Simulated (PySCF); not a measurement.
**C4H7BO: core binding energies at several levels of theory**

Aim: compute the core binding energies of C4H7BO (`C#CB(C)OC`) at several levels, and see how far they spread and what each costs.

The runs use PySCF 2.14.0, with density-fitted response routines of our own; the level of theory stands in each step. All values are computed, except where a source is named. Atoms count from 0, in the outputs and in this text.

### Step 1. Starting geometry

13 atoms, charge 0, multiplicity 1; geometry from: GFN2-xTB. The atoms were then displaced at random by about 0.01 Å, so the start is not that level's minimum.

Bonds of the start (Å): C0–C1 1.19, C1–B2 1.54, B2–C3 1.54, B2–O4 1.35, O4–C5 1.40, C0–H6 1.07, C3–H7 1.09, C3–H8 1.09, C3–H9 1.12, C5–H10 1.09, C5–H11 1.09, C5–H12 1.08.

### Step 2. Geometry optimisation at PBE0-D3(BJ)/def2-SVP

The job: settings as JSON, then the geometry in Å.

```
{"job": {"xc": "PBE0", "basis": "def2-SVP", "d3": "d3bj", "grid": 1, "shake": 0.01, "kind": "geom"}, "charge": 0, "multiplicity": 1}
C      0.478690     2.431390     0.332480
C      0.042160     1.333310     0.162240
B     -0.483940    -0.094560    -0.054190
C     -1.994740    -0.342510    -0.183060
O      0.343820    -1.157220    -0.132480
C      1.741830    -1.106930    -0.022710
H      0.811170     3.439040     0.473800
H     -2.241980    -1.389210    -0.340470
H     -2.446630     0.226340    -0.990820
H     -2.555220    -0.015060     0.724210
H      2.103750    -0.097020     0.148880
H      2.182190    -1.510810    -0.935010
H      2.024710    -1.733650     0.806810
```

The run is started by

```
> OMP_NUM_THREADS=1 python probes_run.py task.json out
```

One launch serves the whole session: the jobs run in the order shown.

What it wrote:

```text
step   0  E = -256.20728423  max force = 0.046480
step   1  E = -256.21052905  max force = 0.004888
step   2  E = -256.21062576  max force = 0.001855
step   3  E = -256.21067369  max force = 0.000763
step   4  E = -256.21067810  max force = 0.000217
optimisation converged
```

It took 25 s on 1 thread of Arm Neoverse V1, shared host; peak memory 0.51 GiB.

Along the way:

| step | energy from step 0 (eV) | largest force component (eV/Å) |
| --- | --- | --- |
| 0 | 0.0000 | 2.3901 |
| 1 | -0.0883 | 0.2514 |
| 2 | -0.0909 | 0.0954 |
| 3 | -0.0922 | 0.0392 |
| 4 | -0.0924 | 0.0112 |

Close pairs (by a distance rule), those that changed most:

| bond | before (Å) | after (Å) | change (Å) |
| --- | --- | --- | --- |
| B2–C3 | 1.536 | 1.569 | +0.032 |
| C0–C1 | 1.194 | 1.218 | +0.024 |
| C5–H12 | 1.077 | 1.101 | +0.023 |
| C3–H8 | 1.086 | 1.102 | +0.016 |
| C5–H10 | 1.086 | 1.102 | +0.015 |
| C3–H9 | 1.116 | 1.103 | -0.012 |
| C3–H7 | 1.087 | 1.099 | +0.012 |
| C1–B2 | 1.537 | 1.549 | +0.012 |

The next job starts from the end point, and lists it.

| at the end point | value |
| --- | --- |
| rotational constants (GHz, main isotopes) | 3.960, 3.215, 1.815 |
| dipole moment (D) | 1.41 |

### Step 3. Core holes by ΔSCF: SCAN, X2C

The job: settings as JSON, then the geometry in Å.

```
{"job": {"kind": "xps"}, "charge": 0, "multiplicity": 1}
C      0.335628     2.440094     0.273289
C     -0.089855     1.311872     0.102228
B     -0.679495    -0.104068    -0.114873
C     -2.229734    -0.315405    -0.228474
O      0.131687    -1.180753    -0.204203
C      1.532419    -1.147457    -0.106237
H      0.709569     3.437059     0.424040
H     -2.494125    -1.367465    -0.405415
H     -2.648416     0.304033    -1.038669
H     -2.724975     0.026112     0.696343
H      1.911567    -0.124609     0.046916
H      1.968654    -1.560036    -1.028853
H      1.850015    -1.779821     0.737050
```

With the program's defaults for keys left out, this is: delta-SCF UKS SCAN, pcX-2 on the ionised atom, pcseg-1 elsewhere, spin-free X2C.

What it wrote:

```text
ground state, core basis on atom 0 (C), 150 functions
  cycle   1  E = -256.54643735  |g| = 6.99e-01
  cycle   2  E = -256.34360015  |g| = 1.17e+00
  cycle   3  E = -256.63302248  |g| = 3.33e-01
  cycle   4  E = -256.65943476  |g| = 8.76e-02
  cycle   5  E = -256.66034472  |g| = 6.36e-02
  cycle   6  E = -256.66137504  |g| = 6.52e-03
  cycle   7  E = -256.66138493  |g| = 2.02e-03
  cycle   8  E = -256.66138552  |g| = 7.24e-04
  cycle   9  E = -256.66138634  |g| = 2.04e-04
  E(ground) = -256.67365000 Eh
hole in C 1s of atom 0
  cycle   1  E = -245.40895314  |g| = 1.50e+00
  cycle   2  E = -242.99356216  |g| = 2.38e+00
  cycle   3  E = -245.68321143  |g| = 7.76e-01
  cycle   4  E = -245.84475368  |g| = 5.85e-01
  cycle   5  E = -245.95554076  |g| = 2.50e-01
  cycle   6  E = -245.98392124  |g| = 5.72e-02
  cycle   7  E = -245.98570735  |g| = 2.72e-02
  cycle   8  E = -245.98614942  |g| = 1.54e-02
  cycle   9  E = -245.98642005  |g| = 7.57e-03
  cycle  10  E = -245.98656553  |g| = 5.68e-03
  cycle  11  E = -245.98662871  |g| = 1.98e-03
  cycle  12  E = -245.98663231  |g| = 1.17e-03
  cycle  13  E = -245.98663365  |g| = 4.31e-04
  E(ion) = -245.99762664 Eh   <S^2> = 0.8546   hole on atom = 1.000   binding energy = 290.509 eV
ground state, core basis on atom 1 (C), 150 functions
  cycle   1  E = -256.66116766  |g| = 6.69e-02
  cycle   2  E = -256.65846233  |g| = 1.07e-01
  cycle   3  E = -256.66095483  |g| = 4.57e-02
  cycle   4  E = -256.66151942  |g| = 5.44e-03
  cycle   5  E = -256.66152880  |g| = 8.62e-04
  cycle   6  E = -256.66152888  |g| = 3.27e-04
  E(ground) = -256.67385377 Eh
hole in C 1s of atom 1
  cycle   1  E = -245.42710828  |g| = 1.51e+00
  cycle   2  E = -244.23651388  |g| = 2.05e+00
  cycle   3  E = -245.73370042  |g| = 7.67e-01
  cycle   4  E = -245.93197348  |g| = 3.63e-01
  cycle   5  E = -245.99005063  |g| = 8.09e-02
  cycle   6  E = -245.99341103  |g| = 2.96e-02
  cycle   7  E = -245.99414578  |g| = 1.44e-02
  cycle   8  E = -245.99446615  |g| = 1.35e-02
  cycle   9  E = -245.99467622  |g| = 9.38e-03
  cycle  10  E = -245.99485109  |g| = 3.98e-03
  cycle  11  E = -245.99487342  |g| = 2.02e-03
  cycle  12  E = -245.99487663  |g| = 8.99e-04
  cycle  13  E = -245.99487780  |g| = 3.86e-04
  E(ion) = -246.00510901 Eh   <S^2> = 0.8651   hole on atom = 1.000   binding energy = 290.311 eV
ground state, core basis on atom 2 (B), 150 functions
  cycle   1  E = -256.65315704  |g| = 5.66e-02
  cycle   2  E = -256.65138167  |g| = 8.92e-02
  cycle   3  E = -256.65308553  |g| = 3.95e-02
  cycle   4  E = -256.65347287  |g| = 1.35e-02
  cycle   5  E = -256.65351097  |g| = 4.21e-03
  cycle   6  E = -256.65351584  |g| = 3.33e-04
  E(ground) = -256.66640864 Eh
hole in B 1s of atom 2
  cycle   1  E = -249.02421093  |g| = 1.18e+00
  cycle   2  E = -247.61564435  |g| = 1.90e+00
  cycle   3  E = -249.20054080  |g| = 6.24e-01
  cycle   4  E = -249.29974886  |g| = 4.80e-01
  cycle   5  E = -249.42074874  |g| = 1.45e-01
  cycle   6  E = -249.43047194  |g| = 4.41e-02
  cycle   7  E = -249.43107908  |g| = 2.98e-02
  cycle   8  E = -249.43145881  |g| = 9.59e-03
  cycle   9  E = -249.43152419  |g| = 4.28e-03
  cycle  10  E = -249.43154207  |g| = 2.48e-03
  cycle  11  E = -249.43155408  |g| = 1.15e-03
  cycle  12  E = -249.43155663  |g| = 3.73e-04
  E(ion) = -249.44457260 Eh   <S^2> = 0.7925   hole on atom = 1.000   binding energy = 196.516 eV
ground state, core basis on atom 3 (C), 150 functions
  cycle   1  E = -256.65664743  |g| = 5.65e-02
  cycle   2  E = -256.65661844  |g| = 1.70e-02
  cycle   3  E = -256.65659049  |g| = 2.04e-02
  cycle   4  E = -256.65668579  |g| = 3.63e-03
  cycle   5  E = -256.65668885  |g| = 4.85e-04
  E(ground) = -256.66822595 Eh
hole in C 1s of atom 3
  cycle   1  E = -245.44523893  |g| = 1.50e+00
  cycle   2  E = -244.93211209  |g| = 1.69e+00
  cycle   3  E = -245.90464067  |g| = 4.51e-01
  cycle   4  E = -245.86014980  |g| = 5.02e-01
  cycle   5  E = -246.00042621  |g| = 7.96e-02
  cycle   6  E = -246.00251685  |g| = 5.09e-02
  cycle   7  E = -246.00349559  |g| = 1.39e-02
  cycle   8  E = -246.00357946  |g| = 5.47e-03
  cycle   9  E = -246.00359816  |g| = 1.11e-03
  cycle  10  E = -246.00359873  |g| = 5.74e-04
  cycle  11  E = -246.00359986  |g| = 2.08e-04
  E(ion) = -246.01386485 Eh   <S^2> = 0.7666   hole on atom = 1.000   binding energy = 289.920 eV
ground state, core basis on atom 4 (O), 150 functions
  cycle   1  E = -256.68744688  |g| = 1.02e-01
  cycle   2  E = -256.68582219  |g| = 1.06e-01
  cycle   3  E = -256.68718980  |g| = 6.17e-02
  cycle   4  E = -256.68781640  |g| = 1.90e-02
  cycle   5  E = -256.68791125  |g| = 3.62e-03
  cycle   6  E = -256.68791592  |g| = 6.38e-04
  cycle   7  E = -256.68791534  |g| = 9.80e-05
  E(ground) = -256.69689874 Eh
hole in O 1s of atom 4
  cycle   1  E = -236.06533806  |g| = 2.23e+00
  cycle   2  E = -235.23946723  |g| = 2.36e+00
  cycle   3  E = -236.63048709  |g| = 7.08e-01
  cycle   4  E = -236.56929648  |g| = 7.16e-01
  cycle   5  E = -236.88202121  |g| = 1.48e-01
  cycle   6  E = -236.89327719  |g| = 4.61e-02
  cycle   7  E = -236.89455571  |g| = 8.44e-03
  cycle   8  E = -236.89458973  |g| = 2.98e-03
  cycle   9  E = -236.89459411  |g| = 1.31e-03
  cycle  10  E = -236.89459550  |g| = 5.43e-04
  cycle  11  E = -236.89459550  |g| = 2.19e-04
  E(ion) = -236.90445768 Eh   <S^2> = 0.7621   hole on atom = 1.000   binding energy = 538.580 eV
ground state, core basis on atom 5 (C), 150 functions
  cycle   1  E = -256.65815121  |g| = 9.96e-02
  cycle   2  E = -256.65401656  |g| = 1.69e-01
  cycle   3  E = -256.65934147  |g| = 1.91e-02
  cycle   4  E = -256.65940679  |g| = 5.48e-03
  cycle   5  E = -256.65941261  |g| = 3.09e-03
  cycle   6  E = -256.65941663  |g| = 4.17e-04
  E(ground) = -256.67043015 Eh
hole in C 1s of atom 5
  cycle   1  E = -245.36498662  |g| = 1.50e+00
  cycle   2  E = -243.16175074  |g| = 2.40e+00
  cycle   3  E = -245.48604492  |g| = 9.41e-01
  cycle   4  E = -245.81940385  |g| = 4.99e-01
  cycle   5  E = -245.89560222  |g| = 1.99e-01
  cycle   6  E = -245.89903946  |g| = 1.78e-01
  cycle   7  E = -245.91625774  |g| = 2.48e-02
  cycle   8  E = -245.91658204  |g| = 6.29e-03
  cycle   9  E = -245.91661263  |g| = 2.77e-03
  cycle  10  E = -245.91661877  |g| = 1.71e-03
  cycle  11  E = -245.91662156  |g| = 6.70e-04
  cycle  12  E = -245.91662237  |g| = 3.00e-04
  E(ion) = -245.92711650 Eh   <S^2> = 0.7732   hole on atom = 1.000   binding energy = 292.340 eV
```

Run time: 44 s. Hardware: 1 thread of Arm Neoverse V1, shared host; peak memory 0.53 GiB.

The holes in one table. −ε is the ground-state orbital energy:

| hole | stands for | environment | ΔSCF (eV) | −ε (eV) | ⟨S²⟩ |
| --- | --- | --- | --- | --- | --- |
| C1s on C0 | C0 | terminal alkyne carbon | 290.51 (doubtful) | 273.8 | 0.855 |
| C1s on C1 | C1 | alkyne carbon | 290.31 (doubtful) | 273.3 | 0.865 |
| B1s on B2 | B2 | boron bonded to 2 C, O | 196.52 | 180.7 | 0.792 |
| C1s on C3 | C3 | methyl carbon bonded to B | 289.92 | 272.7 | 0.767 |
| O1s on O4 | O4 | oxygen bonded to C, B | 538.58 | 517.2 | 0.762 |
| C1s on C5 | C5 | methyl carbon bonded to O | 292.34 | 275.0 | 0.773 |

Doubtful: the ion did not converge, its hole moved, or its ⟨S²⟩ is well above 0.75.

### Step 4. X-ray photoelectron lines: B3LYP, X2C

The job, as its differences from that of step 3:

```diff
@@ -1,2 +1,2 @@
-{"job": {"kind": "xps"}, "charge": 0, "multiplicity": 1}
+{"job": {"kind": "xps", "xc": "B3LYP"}, "charge": 0, "multiplicity": 1}
 C      0.335628     2.440094     0.273289
```

With the program's defaults for keys left out, this is: delta-SCF UKS B3LYP, pcX-2 on the ionised atom, pcseg-1 elsewhere, spin-free X2C.

What it wrote:

```text
ground state, core basis on atom 0 (C), 150 functions
  cycle   1  E = -256.71299169  |g| = 6.52e-01
  cycle   2  E = -256.58785383  |g| = 1.02e+00
  cycle   3  E = -256.79826241  |g| = 1.93e-01
  cycle   4  E = -256.80627475  |g| = 5.40e-02
  cycle   5  E = -256.80655984  |g| = 4.23e-02
  cycle   6  E = -256.80700454  |g| = 4.19e-03
  cycle   7  E = -256.80700955  |g| = 1.13e-03
  cycle   8  E = -256.80700955  |g| = 2.06e-04
  E(ground) = -256.80709727 Eh
hole in C 1s of atom 0
  cycle   1  E = -245.55717384  |g| = 1.51e+00
  cycle   2  E = -244.23514169  |g| = 2.09e+00
  cycle   3  E = -245.95068948  |g| = 6.12e-01
  cycle   4  E = -246.05563989  |g| = 4.16e-01
  cycle   5  E = -246.11507227  |g| = 1.39e-01
  cycle   6  E = -246.12238730  |g| = 4.52e-02
  cycle   7  E = -246.12341385  |g| = 1.49e-02
  cycle   8  E = -246.12354959  |g| = 5.00e-03
  cycle   9  E = -246.12359671  |g| = 2.72e-03
  cycle  10  E = -246.12362149  |g| = 1.71e-03
  cycle  11  E = -246.12362854  |g| = 4.48e-04
  E(ion) = -246.12372454 Eh   <S^2> = 0.7853   hole on atom = 1.000   binding energy = 290.709 eV
ground state, core basis on atom 1 (C), 150 functions
  cycle   1  E = -256.80694150  |g| = 4.44e-02
  cycle   2  E = -256.80659150  |g| = 4.15e-02
  cycle   3  E = -256.80672260  |g| = 3.46e-02
  cycle   4  E = -256.80702558  |g| = 3.53e-03
  cycle   5  E = -256.80702949  |g| = 5.06e-04
  cycle   6  E = -256.80702972  |g| = 1.26e-04
  E(ground) = -256.80714355 Eh
hole in C 1s of atom 1
  cycle   1  E = -245.57611619  |g| = 1.51e+00
  cycle   2  E = -244.66771627  |g| = 1.96e+00
  cycle   3  E = -245.88070991  |g| = 7.55e-01
  cycle   4  E = -246.09601798  |g| = 2.60e-01
  cycle   5  E = -246.13054609  |g| = 4.88e-02
  cycle   6  E = -246.13172581  |g| = 2.50e-02
  cycle   7  E = -246.13200124  |g| = 9.45e-03
  cycle   8  E = -246.13208280  |g| = 4.43e-03
  cycle   9  E = -246.13213770  |g| = 2.53e-03
  cycle  10  E = -246.13216125  |g| = 8.98e-04
  cycle  11  E = -246.13216253  |g| = 2.96e-04
  E(ion) = -246.13223303 Eh   <S^2> = 0.7873   hole on atom = 1.000   binding energy = 290.479 eV
ground state, core basis on atom 2 (B), 150 functions
  cycle   1  E = -256.80083124  |g| = 3.44e-02
  cycle   2  E = -256.80084161  |g| = 1.55e-02
  cycle   3  E = -256.80086007  |g| = 1.29e-02
  cycle   4  E = -256.80088871  |g| = 5.52e-03
  cycle   5  E = -256.80089559  |g| = 1.15e-03
  cycle   6  E = -256.80089625  |g| = 1.55e-04
  E(ground) = -256.80103473 Eh
hole in B 1s of atom 2
  cycle   1  E = -249.15459564  |g| = 1.18e+00
  cycle   2  E = -248.09766303  |g| = 1.75e+00
  cycle   3  E = -249.40972386  |g| = 5.25e-01
  cycle   4  E = -249.49539343  |g| = 3.62e-01
  cycle   5  E = -249.56047316  |g| = 1.08e-01
  cycle   6  E = -249.56598458  |g| = 2.36e-02
  cycle   7  E = -249.56621796  |g| = 1.22e-02
  cycle   8  E = -249.56628246  |g| = 2.92e-03
  cycle   9  E = -249.56629051  |g| = 1.60e-03
  cycle  10  E = -249.56629421  |g| = 6.74e-04
  cycle  11  E = -249.56629541  |g| = 1.87e-04
  E(ion) = -249.56640226 Eh   <S^2> = 0.7649   hole on atom = 1.000   binding energy = 196.864 eV
ground state, core basis on atom 3 (C), 150 functions
  cycle   1  E = -256.80278331  |g| = 4.23e-02
  cycle   2  E = -256.80272862  |g| = 2.09e-02
  cycle   3  E = -256.80269448  |g| = 2.42e-02
  cycle   4  E = -256.80281727  |g| = 5.93e-03
  cycle   5  E = -256.80282616  |g| = 1.08e-03
  cycle   6  E = -256.80282711  |g| = 1.25e-04
  E(ground) = -256.80282225 Eh
hole in C 1s of atom 3
  cycle   1  E = -245.59352803  |g| = 1.51e+00
  cycle   2  E = -245.20810094  |g| = 1.62e+00
  cycle   3  E = -246.09616642  |g| = 3.26e-01
  cycle   4  E = -246.08705979  |g| = 3.33e-01
  cycle   5  E = -246.14388661  |g| = 4.14e-02
  cycle   6  E = -246.14454480  |g| = 2.27e-02
  cycle   7  E = -246.14474187  |g| = 5.35e-03
  cycle   8  E = -246.14475649  |g| = 1.53e-03
  cycle   9  E = -246.14475845  |g| = 4.73e-04
  E(ion) = -246.14478700 Eh   <S^2> = 0.7590   hole on atom = 1.000   binding energy = 290.020 eV
ground state, core basis on atom 4 (O), 150 functions
  cycle   1  E = -256.83176846  |g| = 6.77e-02
  cycle   2  E = -256.83147664  |g| = 4.94e-02
  cycle   3  E = -256.83164353  |g| = 3.87e-02
  cycle   4  E = -256.83190083  |g| = 5.32e-03
  cycle   5  E = -256.83190727  |g| = 1.38e-03
  cycle   6  E = -256.83190753  |g| = 1.78e-04
  E(ground) = -256.83188520 Eh
hole in O 1s of atom 4
  cycle   1  E = -236.22299723  |g| = 2.24e+00
  cycle   2  E = -235.72450131  |g| = 2.24e+00
  cycle   3  E = -236.93795007  |g| = 4.84e-01
  cycle   4  E = -236.89099126  |g| = 5.18e-01
  cycle   5  E = -237.04517361  |g| = 7.35e-02
  cycle   6  E = -237.04761058  |g| = 2.22e-02
  cycle   7  E = -237.04788783  |g| = 2.87e-03
  cycle   8  E = -237.04789072  |g| = 9.78e-04
  cycle   9  E = -237.04789144  |g| = 3.02e-04
  E(ion) = -237.04783127 Eh   <S^2> = 0.7568   hole on atom = 1.000   binding energy = 538.352 eV
ground state, core basis on atom 5 (C), 150 functions
  cycle   1  E = -256.80440997  |g| = 6.67e-02
  cycle   2  E = -256.80336401  |g| = 9.30e-02
  cycle   3  E = -256.80487242  |g| = 1.47e-02
  cycle   4  E = -256.80490587  |g| = 5.66e-03
  cycle   5  E = -256.80491404  |g| = 1.18e-03
  cycle   6  E = -256.80491355  |g| = 2.93e-04
  E(ground) = -256.80487733 Eh
hole in C 1s of atom 5
  cycle   1  E = -245.51285346  |g| = 1.50e+00
  cycle   2  E = -244.04835042  |g| = 2.21e+00
  cycle   3  E = -245.90774229  |g| = 5.59e-01
  cycle   4  E = -245.99802182  |g| = 3.90e-01
  cycle   5  E = -246.05161803  |g| = 1.15e-01
  cycle   6  E = -246.05502973  |g| = 7.98e-02
  cycle   7  E = -246.05826596  |g| = 1.35e-02
  cycle   8  E = -246.05835042  |g| = 2.92e-03
  cycle   9  E = -246.05835728  |g| = 1.28e-03
  cycle  10  E = -246.05835862  |g| = 5.61e-04
  cycle  11  E = -246.05835854  |g| = 1.90e-04
  E(ion) = -246.05825538 Eh   <S^2> = 0.7613   hole on atom = 1.000   binding energy = 292.430 eV
```

Run time: 47 s. Hardware: 1 thread of Arm Neoverse V1, shared host; peak memory 0.6 GiB.

The holes in one table. −ε is the ground-state orbital energy:

| hole | stands for | environment | ΔSCF (eV) | −ε (eV) | ⟨S²⟩ |
| --- | --- | --- | --- | --- | --- |
| C1s on C0 | C0 | terminal alkyne carbon | 290.71 | 277.2 | 0.785 |
| C1s on C1 | C1 | alkyne carbon | 290.48 | 276.7 | 0.787 |
| B1s on B2 | B2 | boron bonded to 2 C, O | 196.86 | 184.4 | 0.765 |
| C1s on C3 | C3 | methyl carbon bonded to B | 290.02 | 276.1 | 0.759 |
| O1s on O4 | O4 | oxygen bonded to C, B | 538.35 | 521.4 | 0.757 |
| C1s on C5 | C5 | methyl carbon bonded to O | 292.43 | 278.4 | 0.761 |

(Part 1 of 4 ends here.)
